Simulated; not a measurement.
# Bi3B2: further runs on a relaxed guess

Method: DFT PBE, scalar-relativistic, plane waves, PAW.

## 1. Starting point

It takes space group Pm-3m (No. 221, cubic). The conventional cell has a = 5.016 Å, b = 5.016 Å, c = 5.016 Å, α = 90.00°, β = 90.00°, γ = 90.00°. Around B (site symmetry m-3m) lie 12 Bi at 3.55 Å. B (site symmetry m-3m) has 6 Bi at 2.51 Å as nearest neighbours. Around Bi (site symmetry 4/mmm) lie 6 B at 2.51 to 3.55 Å.

As a file:

```xyz
5
Lattice="5.0156 0.0000 0.0000 0.0000 5.0156 0.0000 0.0000 0.0000 5.0156" Properties=species:S:1:pos:R:3 pbc="T T T"
B     0.0000    0.0000    0.0000
B     2.5078    2.5078    2.5078
Bi    0.0000    2.5078    2.5078
Bi    2.5078    0.0000    2.5078
Bi    2.5078    2.5078    0.0000
```

It is the end of an earlier relaxation with the same method, starting from a generated guess, and another structure or a mixture of phases may lie lower. At a tolerance of 0.05 Å it has space group Pm-3m (No. 221); it has 25.23 Å³/atom, an uncorrected energy of +1.52 eV/atom over the elements.

## 2. Static run: bands, density of states and charges

Input file input.yaml:

```yaml
crystal:
  lattice:
    - [5.015588152, 0.0, 0.0]
    - [0.0, 5.015588152, 0.0]
    - [0.0, 0.0, 5.015588152]
  atoms:
    - { symbol: B, position: [0.0, 0.0, 0.0] }
    - { symbol: B, position: [0.5, 0.5, 0.5] }
    - { symbol: Bi, position: [0.0, 0.5, 0.5] }
    - { symbol: Bi, position: [0.5, 0.0, 0.5] }
    - { symbol: Bi, position: [0.5, 0.5, 0.0] }
basis:
  ecutwfc: 420
kpoints:
  mp_grid: { grid: [8, 8, 8] }
  band_path:
    path:
      - [[0.0, 0.0, 0.0], [0.0, 0.5, 0.0], [0.5, 0.5, 0.0], [0.0, 0.0, 0.0], [0.5, 0.5, 0.5], [0.0, 0.5, 0.0]]
      - [[0.5, 0.5, 0.5], [0.5, 0.5, 0.0]]
    npoints: 14
hamiltonian:
  xc: pbe
scf:
  occupations: { method: gaussian, width: 0.1 }
  n_extra_bands: 12
output:
  forces: true
  stress: true
  eigenvalues: true
  populations: true
  dos: { projected: true, de: 0.02, nscf_kmesh: { grid: [10, 10, 10] } }
  bader: true
  write_density: true
  write_potential: true
  elf: true
  volumetric_format: npy
```

Run with:

```sh
dft run input.yaml --threads 1 --pin off --max-ram 2048MiB --backend cpu --events-out ev --progress --plain --runs-dir out
```

What time and memory should one allow on 1 thread of Arm Neoverse V2, shared host?

About 51 s, with a peak of 0.48 GiB.
